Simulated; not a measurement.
# TiRh3: what a guessed cell relaxes into

Aim: relax a trial structure of TiRh3 and see where it ends.

Program: an electronic-structure code. Level of theory: DFT PBE, scalar-relativistic, plane waves, PAW. These are calculated values, not measurements.

1 further run of the same task is left out (it didn't finish).

### 1 The starting structure

It takes space group P6/mmm (No. 191, hexagonal). The conventional cell has a = 3.905 Å, b = 3.905 Å, c = 5.115 Å, α = 90.00°, β = 90.00°, γ = 120.00°. Ti (site symmetry 6/mmm) is surrounded by 8 Rh at 2.25 to 2.56 Å. Rh (site symmetry 6/mmm) has 2 Ti at 2.56 Å as nearest neighbours. Rh (site symmetry -6m2) has 3 Rh at 2.25 Å and 3 Ti at 2.25 Å as nearest neighbours.

As a file:

```
Ti Rh
1.0
     3.90500    0.00000    0.00000
    -1.95250    3.38183    0.00000
     0.00000    0.00000    5.11456
Ti Rh
1 3
Direct
  0.00000 0.00000 0.50000
  0.00000 0.00000 0.00000
  0.33333 0.66667 0.50000
  0.66667 0.33333 0.50000
```

Recipe of the guess: random cell by space group and Wyckoff sites (P6/mmm, No. 191). The dimensions are guesses.

### 2 The guess as it stands, on a coarse mesh

Contents of input.yaml:

```yaml
crystal:
  lattice:
    - [3.90500281, 0.0, 0.0]
    - [-1.95250141, 3.38183164, 0.0]
    - [0.0, 0.0, 5.11455745]
  atoms:
    - { symbol: Ti, position: [0.0, 0.0, 0.5] }
    - { symbol: Rh, position: [0.0, 0.0, 0.0] }
    - { symbol: Rh, position: [0.33333333, 0.66666667, 0.5] }
    - { symbol: Rh, position: [0.66666667, 0.33333333, 0.5] }
basis:
  ecutwfc: 420
kpoints:
  mp_grid: { grid: [6, 6, 4] }
hamiltonian:
  xc: pbe
scf:
  occupations: { method: gaussian, width: 0.1 }
  lower_state_search: "off"
output:
  forces: true
  stress: true
  eigenvalues: true
```

Started as:

```console
> dft run input.yaml --threads 1 --pin off --max-ram 2560MiB --backend cpu --events-out ev --progress --plain --runs-dir out
```

What it wrote (excerpt; [...] marks lines left out):

```text
[...]
SCF converged after 7 iterations
Free energy (F): -21700.774474 eV
[...]
E sigma→0 (E₀):  -21700.760527 eV
Entropy (-TS):   -0.027894 eV (-6.974 meV/atom)
Fermi energy:    16.143095 eV
[...]
--- Forces (eV/Å), atoms counted from 1 ---
  atom   1  Ti     0.00000000     0.00000000     0.00000000
  atom   2  Rh     0.00000000     0.00000000     0.00000000
  atom   3  Rh    -0.00000000     0.00000000     0.00000000
  atom   4  Rh    -0.00000000    -0.00000000     0.00000000
[...]
--- Stress (GPa, compression-positive) ---
       84.596005       0.000000       0.000000
        0.000000      84.596005       0.000000
        0.000000       0.000000     -15.205485
  P = ⅓ Tr σ = 51.3288 GPa (513.288 kbar)
--- Band table (eV; the first three rows and the last of 21) ---
[...]
```

Run time: 2.9 s. Hardware: 1 thread of Intel Xeon Platinum 8259CL at 2.50GHz (Skylake/Cascade Lake), shared host; peak memory 0.42 GiB.

Read-out: pressure 51.3 GPa, largest force 0.00 eV/Å, gap on this mesh none (metal). A cheap, loose relaxation comes first.

### 3 Coarse relaxation

Edit input.yaml of step 2 so:

```diff
@@ -23 +23,6 @@
   eigenvalues: true
+relax:
+  adjacent_minimum: "off"
+  f_tol: 0.04
+  max_steps: 70
+  cell: { stress_tol: 0.4 }
```

Started as:

```console
> dft run input.yaml --threads 1 --pin off --max-ram 2560MiB --backend cpu --events-out ev --progress --plain --runs-dir out
```

What it wrote:

```text
Warning: RAYON_NUM_THREADS=1 ignored (pool sized by the plan → 1); use --threads N
Engine: dft, x86_64-unknown-linux-gnu
Pseudopotentials: kind: paw
Pseudopotential: Ti, paw, valence charge 12, recommended cutoff 420 eV (normal), Ti.paw
Pseudopotential: Rh, paw, valence charge 17, recommended cutoff 420 eV (normal), Rh.paw
Functional definition: PBE
  parameter kappa = 0.804
  parameter beta = 0.06672455060314922
  exchange = pbe_x(kappa = kappa, mu = beta*pi^2/3)
  correlation = pbe_c(beta = beta)
Crystal: 4 atoms, lattice volume = 67.543 Å³
Basis set: ecut = 420 eV, 1361 PW (Γ), exchange–correlation on 54×54×72 points (8 copies of the dense FFT grid, shifted against one another)
Bands: 38, of which v1, the nominal top of the filled ones, is band 32 counted from 1 (31 counted from 0)
Symmetry: 24 space group operations
Space group: P6/mmm (ITA 191), of the structure as read, at distance tolerance 4.1e-5 Å
k-points: 21 of 144
Non-local potential: Ti, projectors of the file, l = 0: 3, l = 1: 2, l = 2: 3, l = 3: 1
Non-local potential: Rh, projectors of the file, l = 0: 3, l = 1: 2, l = 2: 2, l = 3: 1
PAW form: soft (Blöchl's): semilocal exchange-correlation on the pseudo side does not see the compensation charge
PAW one-centre angular grid: Ti, 590 points (default); XC on 64 Gauss nodes
PAW one-centre angular grid: Rh, 590 points (default); XC on 64 Gauss nodes
Initial density: superposition of atomic densities (neutral atoms: chi_scale 0, normalization atom), corrected by the library's trained network
Initial wavefunctions: pseudopotential atomic-orbital guess
Functional: x = pbe(κ = 0.804, μ = 0.2195149727645171), c = pbe(β = 0.06672455060314922)
SCF iter   1: F=—  HF=-21700.789532 eV  |F-HF|=—  |Δ(HF+E_count)|=         —  Δρ=1.64e-2  dr2=1.96e-1  ethr=1.77e-3  ⟨swp⟩=5.5  Hψ=2885  notcnv=0
preconditioner: auto → LDOS  [metal: Δε(μ)=0.031 eV  Ē_g=4.885 eV  σ=0.100 eV  W_gap=0.17  n_scr=22 (ndim 8)  ℏωp=25.2 eV  f_vac=0.020  D(μ)=5.87/eV (n_scr^D=72)  β→1.0]
SCF iter   2: F=—  HF=-21700.774489 eV  |F-HF|=—  |Δ(HF+E_count)|=   1.50e-2  Δρ=5.17e-3  dr2=1.39e-2  ethr=3.11e-4  ⟨swp⟩=1.4  Hψ=1014  notcnv=0  defer=5
SCF iter   3: F=—  HF=-21700.775353 eV  |F-HF|=—  |Δ(HF+E_count)|=   8.63e-4  Δρ=2.99e-3  dr2=9.01e-3  ethr=2.20e-5  ⟨swp⟩=2.0  Hψ=1315  notcnv=0  defer=5
SCF iter   4: F=—  HF=-21700.774430 eV  |F-HF|=—  |Δ(HF+E_count)|=   9.22e-4  Δρ=5.68e-4  dr2=1.84e-4  ethr=1.43e-5  ⟨swp⟩=2.1  Hψ=1043  notcnv=0  defer=5
SCF iter   5: F=—  HF=-21700.774478 eV  |F-HF|=—  |Δ(HF+E_count)|=   4.75e-5  Δρ=1.32e-4  dr2=1.37e-5  ethr=2.93e-7  ⟨swp⟩=2.0  Hψ=961  notcnv=0  defer=5
SCF iter   6: F=—  HF=-21700.774474 eV  |F-HF|=—  |Δ(HF+E_count)|=   4.02e-6  Δρ=2.84e-5  dr2=6.71e-7  ethr=2.17e-8  ⟨swp⟩=2.0  Hψ=937  notcnv=0  defer=5
SCF iter   7: F=-21700.774474 eV  HF=-21700.774474 eV  |F-HF|=1.81e-8  |Δ(HF+E_count)|=   2.20e-7  Δρ=6.02e-6  dr2=1.03e-8  ethr=1.59e-10  ⟨swp⟩=7.7  Hψ=2996  notcnv=0
SCF 1 converged in 7 iterations: F = -21700.774474 eV  dr2 = 1.03e-8
relax step   1: F+E_penalty+E_count = -21700.77447402 eV  Δ(F+E_penalty+E_count) = +0.000e0 eV  max|allowed force component| = 1.804e-16 eV/Å  Δτ_max = 0.0000 Å  P = +51.329 GPa  Ω = 67.543 Å³  (7 SCF iters, dr2 threshold 1.00e-7 eV, accepted)
Crystal: 4 atoms, lattice volume = 73.211 Å³
Basis set: ecut = 420 eV, 1409 PW (Γ), exchange–correlation on 54×54×72 points (8 copies of the dense FFT grid, shifted against one another)
Initial density: handed on by an earlier stage of this run
Initial wavefunctions: those handed on with the density
iter 1 solved again at ethr=2.73e-3 eV; its pass at ethr=3.10e-3 eV (dr2=1.72e0 eV) is discarded
SCF iter   1: F=—  HF=-21703.594752 eV  |F-HF|=—  |Δ(HF+E_count)|=         —  Δρ=3.29e-2  dr2=1.73e0  ethr=2.73e-3  ⟨swp⟩=1.0  Hψ=3832  notcnv=0
preconditioner: auto → LDOS  [metal: Δε(μ)=0.020 eV  Ē_g=4.502 eV  σ=0.100 eV  W_gap=0.11  n_scr=22 (ndim 8)  ℏωp=24.2 eV  f_vac=0.043  D(μ)=6.21/eV (n_scr^D=72)  β→1.0]
SCF iter   2: F=—  HF=-21704.439342 eV  |F-HF|=—  |Δ(HF+E_count)|=   8.45e-1  Δρ=1.11e-1  dr2=1.49e1  ethr=2.73e-3  ⟨swp⟩=3.1  Hψ=1842  notcnv=0  defer=5  recentre
SCF iter   3: F=—  HF=-21703.489073 eV  |F-HF|=—  |Δ(HF+E_count)|=   9.50e-1  Δρ=1.87e-2  dr2=6.06e-1  ethr=2.73e-3  ⟨swp⟩=3.0  Hψ=1522  notcnv=0  defer=19
SCF iter   4: F=—  HF=-21703.449711 eV  |F-HF|=—  |Δ(HF+E_count)|=   3.94e-2  Δρ=3.72e-3  dr2=1.35e-2  ethr=9.61e-4  ⟨swp⟩=2.0  Hψ=980  notcnv=0  defer=17
SCF iter   5: F=—  HF=-21703.450327 eV  |F-HF|=—  |Δ(HF+E_count)|=   6.15e-4  Δρ=1.21e-3  dr2=1.47e-3  ethr=2.14e-5  ⟨swp⟩=1.4  Hψ=828  notcnv=0  defer=17
SCF iter   6: F=—  HF=-21703.450195 eV  |F-HF|=—  |Δ(HF+E_count)|=   1.32e-4  Δρ=2.52e-4  dr2=2.94e-5  ethr=2.33e-6  ⟨swp⟩=2.1  Hψ=991  notcnv=0  defer=17
SCF iter   7: F=—  HF=-21703.450179 eV  |F-HF|=—  |Δ(HF+E_count)|=   1.54e-5  Δρ=1.24e-4  dr2=1.43e-5  ethr=4.66e-8  ⟨swp⟩=2.0  Hψ=1365  notcnv=0  defer=17
SCF iter   8: F=—  HF=-21703.450177 eV  |F-HF|=—  |Δ(HF+E_count)|=   1.99e-6  Δρ=2.70e-5  dr2=9.59e-7  ethr=2.27e-8  ⟨swp⟩=1.5  Hψ=829  notcnv=0  defer=17
SCF iter   9: F=-21703.450177 eV  HF=-21703.450177 eV  |F-HF|=5.40e-9  |Δ(HF+E_count)|=   5.04e-8  Δρ=3.63e-6  dr2=1.02e-8  ethr=6.35e-10  ⟨swp⟩=7.7  Hψ=2897  notcnv=0
SCF 2 converged in 9 iterations: F = -21703.450177 eV  dr2 = 1.02e-8
relax step   2: F+E_penalty+E_count = -21703.45017726 eV  Δ(F+E_penalty+E_count) = -2.676e0 eV  max|allowed force component| = 8.789e-17 eV/Å  Δτ_max = 0.0000 Å  P = +23.181 GPa  Ω = 73.211 Å³  energy of the carried Pulay correction = -3.697e-3 eV  (9 SCF iters, dr2 threshold 4.00e-7 eV, accepted)
Crystal: 4 atoms, lattice volume = 75.719 Å³
Basis set: ecut = 420 eV, 1475 PW (Γ), exchange–correlation on 54×54×72 points (8 copies of the dense FFT grid, shifted against one another)
iter 1 solved again at ethr=7.00e-4 eV; its pass at ethr=3.10e-3 eV (dr2=4.41e-1 eV) is discarded
SCF iter   1: F=—  HF=-21704.919175 eV  |F-HF|=—  |Δ(HF+E_count)|=         —  Δρ=1.82e-2  dr2=4.44e-1  ethr=7.00e-4  ⟨swp⟩=1.0  Hψ=3993  notcnv=0
preconditioner: auto → LDOS  [metal: Δε(μ)=0.025 eV  Ē_g=4.125 eV  σ=0.100 eV  W_gap=0.14  n_scr=22 (ndim 8)  ℏωp=23.8 eV  f_vac=0.048  D(μ)=7.69/eV (n_scr^D=96)  β→1.0]
SCF iter   2: F=—  HF=-21705.024900 eV  |F-HF|=—  |Δ(HF+E_count)|=   1.06e-1  Δρ=3.74e-2  dr2=1.72e0  ethr=7.00e-4  ⟨swp⟩=3.0  Hψ=1478  notcnv=0  defer=1  recentre
SCF iter   3: F=—  HF=-21704.895652 eV  |F-HF|=—  |Δ(HF+E_count)|=   1.29e-1  Δρ=1.12e-2  dr2=1.93e-1  ethr=7.00e-4  ⟨swp⟩=3.0  Hψ=1307  notcnv=0  defer=12
SCF iter   4: F=—  HF=-21704.883788 eV  |F-HF|=—  |Δ(HF+E_count)|=   1.19e-2  Δρ=2.08e-3  dr2=5.73e-3  ethr=3.06e-4  ⟨swp⟩=1.7  Hψ=912  notcnv=0  defer=17
SCF iter   5: F=—  HF=-21704.883965 eV  |F-HF|=—  |Δ(HF+E_count)|=   1.76e-4  Δρ=6.81e-4  dr2=4.58e-4  ethr=9.10e-6  ⟨swp⟩=1.1  Hψ=777  notcnv=0  defer=17
SCF iter   6: F=—  HF=-21704.884015 eV  |F-HF|=—  |Δ(HF+E_count)|=   5.02e-5  Δρ=1.10e-4  dr2=2.99e-6  ethr=7.27e-7  ⟨swp⟩=1.9  Hψ=911  notcnv=0  defer=17
SCF iter   7: F=—  HF=-21704.883986 eV  |F-HF|=—  |Δ(HF+E_count)|=   2.93e-5  Δρ=2.85e-5  dr2=8.45e-7  ethr=6.35e-10  ⟨swp⟩=9.4  Hψ=3966  notcnv=0
SCF iter   8: F=-21704.883986 eV  HF=-21704.883986 eV  |F-HF|=7.47e-9  |Δ(HF+E_count)|=   4.88e-8  Δρ=5.73e-6  dr2=1.53e-8  ethr=6.35e-10  ⟨swp⟩=4.4  Hψ=2618  notcnv=0
SCF 3 converged in 8 iterations: F = -21704.883986 eV  dr2 = 1.53e-8
relax step   3: F+E_penalty+E_count = -21704.88398561 eV  Δ(F+E_penalty+E_count) = -1.434e0 eV  max|allowed force component| = 8.789e-17 eV/Å  Δτ_max = 0.0000 Å  P = +8.742 GPa  Ω = 75.719 Å³  energy of the carried Pulay correction = -5.386e-3 eV  (8 SCF iters, dr2 threshold 4.00e-7 eV, accepted)
[... 13 lines left out ...]
relax step   4: F+E_penalty+E_count = -21705.32329110 eV  Δ(F+E_penalty+E_count) = -4.393e-1 eV  max|allowed force component| = 2.359e-16 eV/Å  Δτ_max = 0.0000 Å  P = -2.537 GPa  Ω = 79.360 Å³  energy of the carried Pulay correction = -7.646e-3 eV  (8 SCF iters, dr2 threshold 4.00e-7 eV, accepted)
[... 12 lines left out ...]
relax step   5: F+E_penalty+E_count = -21705.33996738 eV  Δ(F+E_penalty+E_count) = -1.668e-2 eV  max|allowed force component| = 2.174e-16 eV/Å  Δτ_max = 0.0000 Å  P = -0.617 GPa  Ω = 77.948 Å³  energy of the carried Pulay correction = -6.871e-3 eV  (7 SCF iters, dr2 threshold 4.00e-7 eV, accepted)
[... 10 lines left out ...]
relax step   6: F+E_penalty+E_count = -21705.34086226 eV  Δ(F+E_penalty+E_count) = -8.949e-4 eV  max|allowed force component| = 8.789e-17 eV/Å  Δτ_max = 0.0000 Å  P = +0.007 GPa  Ω = 77.581 Å³  energy of the carried Pulay correction = -6.662e-3 eV  (6 SCF iters, dr2 threshold 4.00e-7 eV, accepted)
[... 13 lines left out ...]
relax step   7: F+E_penalty+E_count = -21705.39081373 eV  Δ(F+E_penalty+E_count) = -4.995e-2 eV  max|allowed force component| = 1.480e-16 eV/Å  Δτ_max = 0.0000 Å  P = +1.227 GPa  Ω = 77.581 Å³  stress off target by 1.78e0 GPa  SCF on the basis re-selected at this cell (its energy is not comparable with the rows above)  (8 SCF iters)
[... 11 lines left out ...]
relax step   8: F+E_penalty+E_count = -21705.39462647 eV  Δ(F+E_penalty+E_count) = -3.813e-3 eV  max|allowed force component| = 2.498e-16 eV/Å  Δτ_max = 0.0000 Å  P = +0.191 GPa  Ω = 78.180 Å³  energy of the carried Pulay correction = -2.635e-4 eV  (6 SCF iters, dr2 threshold 4.00e-7 eV, accepted)
iter 1 solved again at ethr=2.57e-7 eV; its pass at ethr=3.10e-3 eV (dr2=1.62e-4 eV) is discarded
SCF iter   1: F=—  HF=-21705.394867 eV  |F-HF|=—  |Δ(HF+E_count)|=         —  Δρ=6.44e-5  dr2=2.55e-7  ethr=2.57e-7  ⟨swp⟩=3.7  Hψ=4738  notcnv=0
preconditioner: auto → LDOS  [metal: Δε(μ)=0.006 eV  Ē_g=3.907 eV  σ=0.100 eV  W_gap=0.03  n_scr=20 (ndim 8)  ℏωp=23.4 eV  f_vac=0.041  D(μ)=9.68/eV (n_scr^D=144)  β→1.0]
SCF iter   2: F=—  HF=-21705.394894 eV  |F-HF|=—  |Δ(HF+E_count)|=   2.77e-5  Δρ=1.28e-5  dr2=9.95e-8  ethr=4.05e-10  ⟨swp⟩=2.6  Hψ=1538  notcnv=0
SCF iter   3: F=—  HF=-21705.394894 eV  |F-HF|=—  |Δ(HF+E_count)|=   1.75e-8  Δρ=1.25e-5  dr2=1.86e-7  ethr=1.58e-10  ⟨swp⟩=2.0  Hψ=1375  notcnv=0
SCF iter   4: F=—  HF=-21705.394894 eV  |F-HF|=—  |Δ(HF+E_count)|=   2.06e-9  Δρ=3.19e-6  dr2=7.70e-9  ethr=1.58e-10  ⟨swp⟩=1.7  Hψ=871  notcnv=0
SCF iter   5: F=-21705.394894 eV  HF=-21705.394894 eV  |F-HF|=1.29e-9  |Δ(HF+E_count)|=   1.68e-9  Δρ=1.12e-6  dr2=1.53e-9  ethr=4.06e-12  ⟨swp⟩=4.6  Hψ=2693  notcnv=0
SCF 9 converged in 5 iterations: F = -21705.394894 eV  dr2 = 1.53e-9
relax step   9: F+E_penalty+E_count = -21705.39489437 eV  Δ(F+E_penalty+E_count) = -2.679e-4 eV  max|allowed force component| = 3.469e-16 eV/Å  Δτ_max = 0.0000 Å  P = +0.182 GPa  Ω = 78.180 Å³  stress off target by 2.57e-1 GPa  SCF on the basis re-selected at this cell (its energy is not comparable with the rows above)  (5 SCF iters)
basis re-selected at this cell: Δ(F+E_penalty+E_count) = -2.679e-4 eV, ΔP = -0.009 GPa vs the last step (what re-selecting the basis moved, of the pressure what is left beyond the Pulay correction that the steps carried, after the strain that the cell walked since its last selection, with what the two solves' SCF thresholds leave and, on support functions, any second-order correction that the steps lacked; it is no measure of the basis error at this ecutwfc). This SCF's stress stands 2.57e-1 GPa from its target on what of the cell is left free (relax.cell.stress_tol is 4.00e-1 GPa) and its largest allowed force component is 3.47e-16 eV/Å (relax.f_tol is 4.00e-2 eV/Å): within both
SCF converged after 5 iterations
Free energy (F): -21705.394894 eV
Harris-Foulkes:  -21705.394894 eV  (|F-HF|=1.29e-9)
Internal energy: -21705.346490 eV  (E = F + TS)
E sigma→0 (E₀):  -21705.370692 eV
Entropy (-TS):   -0.048405 eV (-12.101 meV/atom)
Fermi energy:    13.093752 eV
--- Per-component energies (eV) ---
  E_band       = -844.207466
  E_kinetic    = 1998.130975
  E_local      = -8089.165608  (includes V_loc(G=0)·N_el)
  E_nonlocal   = 1083.732790
  E_hartree    = 3054.819177
  E_xc         = -759.363314
  E_vxc        = -952.232036  (∫ρ·V_xc dr)
  E_paw        = -11814.594344  (= ΣΔE_a)
  E_vpaw       = -994.315171  (= ΣTr[D̂ρ^β])
  E_aug_tail   = 0.002845  (compensation charges beyond the density's cutoff)
  E_ewald      = -7178.909010
  E_smearing   = -0.048405  (= −TS)
  E_closure    = 0.000000  (closes the sum)
  Σ components = -21705.394894   (vs F -21705.394894, Δ=0.00e0)
--- Forces (eV/Å), atoms counted from 1 ---
  atom   1  Ti     0.00000000     0.00000000     0.00000000
  atom   2  Rh     0.00000000     0.00000000     0.00000000
  atom   3  Rh    -0.00000000    -0.00000000     0.00000000
  atom   4  Rh     0.00000000     0.00000000     0.00000000
  max |Σ_I F_I| component: 1.85e-17 eV/Å
--- Stress (GPa, compression-positive) ---
        0.256793      -0.000000       0.000000
        0.000000       0.256793       0.000000
        0.000000       0.000000       0.033256
  P = ⅓ Tr σ = 0.1823 GPa (1.823 kbar)
--- Band table (eV; the first three rows and the last of 21) ---
  k-point 0: bands = ["-64.8257", "-64.7284", "-64.5466", "-43.7630", "-33.0856", "-33.0474", "-33.0474", "-32.6607", "-32.6607", "-32.4542", "-32.3631", "-32.2541", "-32.2541", "-20.0878", "-20.0124", "-20.0124", "7.4169", "9.1401", "9.8139", "9.8139", "10.2398", "10.7200", "10.7200", "10.7747", "10.7747", "10.9064", "10.9064", "11.8179", "11.8179", "12.7633", "13.0962", "13.0962", "13.8465", "13.8465", "15.5641", "15.7745", "16.3340", "16.3340"]
  k-point 1: bands = ["-64.8257", "-64.7284", "-64.5464", "-43.7718", "-33.0474", "-33.0474", "-33.0423", "-32.6605", "-32.6605", "-32.4550", "-32.3633", "-32.2541", "-32.2541", "-20.1789", "-20.0149", "-20.0149", "7.6931", "9.9211", "10.0303", "10.0303", "10.4890", "10.6068", "10.6068", "10.8455", "10.8455", "10.9394", "10.9394", "12.2155", "12.2155", "12.8423", "12.8423", "12.8815", "13.5381", "13.6664", "13.6664", "15.4912", "15.4912", "15.8089"]
  k-point 2: bands = ["-64.8257", "-64.7284", "-64.5463", "-43.7806", "-33.0474", "-33.0474", "-32.9985", "-32.6602", "-32.6602", "-32.4558", "-32.3634", "-32.2541", "-32.2541", "-20.2697", "-20.0175", "-20.0175", "7.9600", "10.1877", "10.1877", "10.4560", "10.4560", "10.8394", "10.8394", "10.9486", "11.5929", "11.6495", "11.6495", "11.7707", "12.1202", "12.1202", "12.6493", "12.6493", "13.0061", "13.3778", "13.3778", "14.4346", "14.8583", "14.8583"]
  k-point 20: bands = ["-64.7771", "-64.7771", "-64.5463", "-43.7843", "-33.0888", "-32.9983", "-32.8560", "-32.8560", "-32.6042", "-32.4109", "-32.4109", "-32.2533", "-32.2533", "-20.2710", "-20.0190", "-20.0190", "8.6961", "9.1412", "9.1412", "9.8468", "10.5455", "10.5455", "10.7660", "10.7660", "11.5771", "12.1268", "12.1268", "12.3882", "12.3882", "13.1196", "13.7339", "13.8366", "14.0960", "14.4761", "14.4761", "14.9590", "14.9590", "15.7656"]
--- Relaxed structure (7 steps of the walk, 7 accepted, 2 SCFs on fresh bases) ---
  F+E_penalty+E_count = -21705.39489437 eV   max|allowed force component| = 3.469e-16 eV/Å   (the final SCF, on the basis selected at the relaxed cell)
  cell:  # Å, volume = 78.1797 Å³
    - [4.468955307703882, 3.303650125799222e-9, 0.0]
    - [-2.234477656712986, 3.87022882319704, 0.0]
    - [0.0, 0.0, 4.5201363097151885]
  atoms:
    - { symbol: Ti, position: [-1.1859883132171482e-34, 3.277551721057106e-35, 0.4999999999999999] }
    - { symbol: Rh, position: [9.08887310989388e-35, 8.082650139113743e-35, 0.0] }
    - { symbol: Rh, position: [0.3333333333333332, 0.6666666666666664, 0.4999999999999999] }
    - { symbol: Rh, position: [0.6666666666666666, 0.3333333333333333, 0.4999999999999999] }
```

Wall time 35 s (1 thread of Intel Xeon Platinum 8259CL at 2.50GHz (Skylake/Cascade Lake), shared host); peak memory 0.45 GiB.

The steps of the relaxation:

```
step  E - E(step 1) (eV/cell)  largest force component (eV/Å)  pressure (GPa)  volume (Å³)
   1                   0.0000                          0.0000           51.33        67.54
   2                  -2.6757                          0.0000           23.18        73.21
   3                  -4.1095                          0.0000            8.74        75.72
   4                  -4.5488                          0.0000           -2.54        79.36
   5                  -4.5655                          0.0000           -0.62        77.95
   6                  -4.5664                          0.0000            0.01        77.58
   7                  -4.6163                          0.0000            1.23        77.58
   8                  -4.6202                          0.0000            0.19        78.18
   9                  -4.6204                          0.0000            0.18        78.18
```

Step 1 is the start. Steps 7, 9 each repeat the geometry before them on a plane-wave basis chosen anew, so the energy can jump there without any move.

|  | before | after | change |
| --- | --- | --- | --- |
| a (Å) | 3.905 | 4.469 | +14.4 % |
| b (Å) | 3.905 | 4.469 | +14.4 % |
| c (Å) | 5.115 | 4.520 | -11.6 % |
| volume (Å³/atom) | 16.89 | 19.54 | +15.7 % |
| shortest distance (Å) | 2.255 | 2.260 | +0.2 % |
| space group (0.01 Å) | P6/mmm | P6/mmm | same |

Forces and stress were held to the start's 24 operations: a distortion of lower symmetry was not tested.

(Part 1 of 2 ends here.)
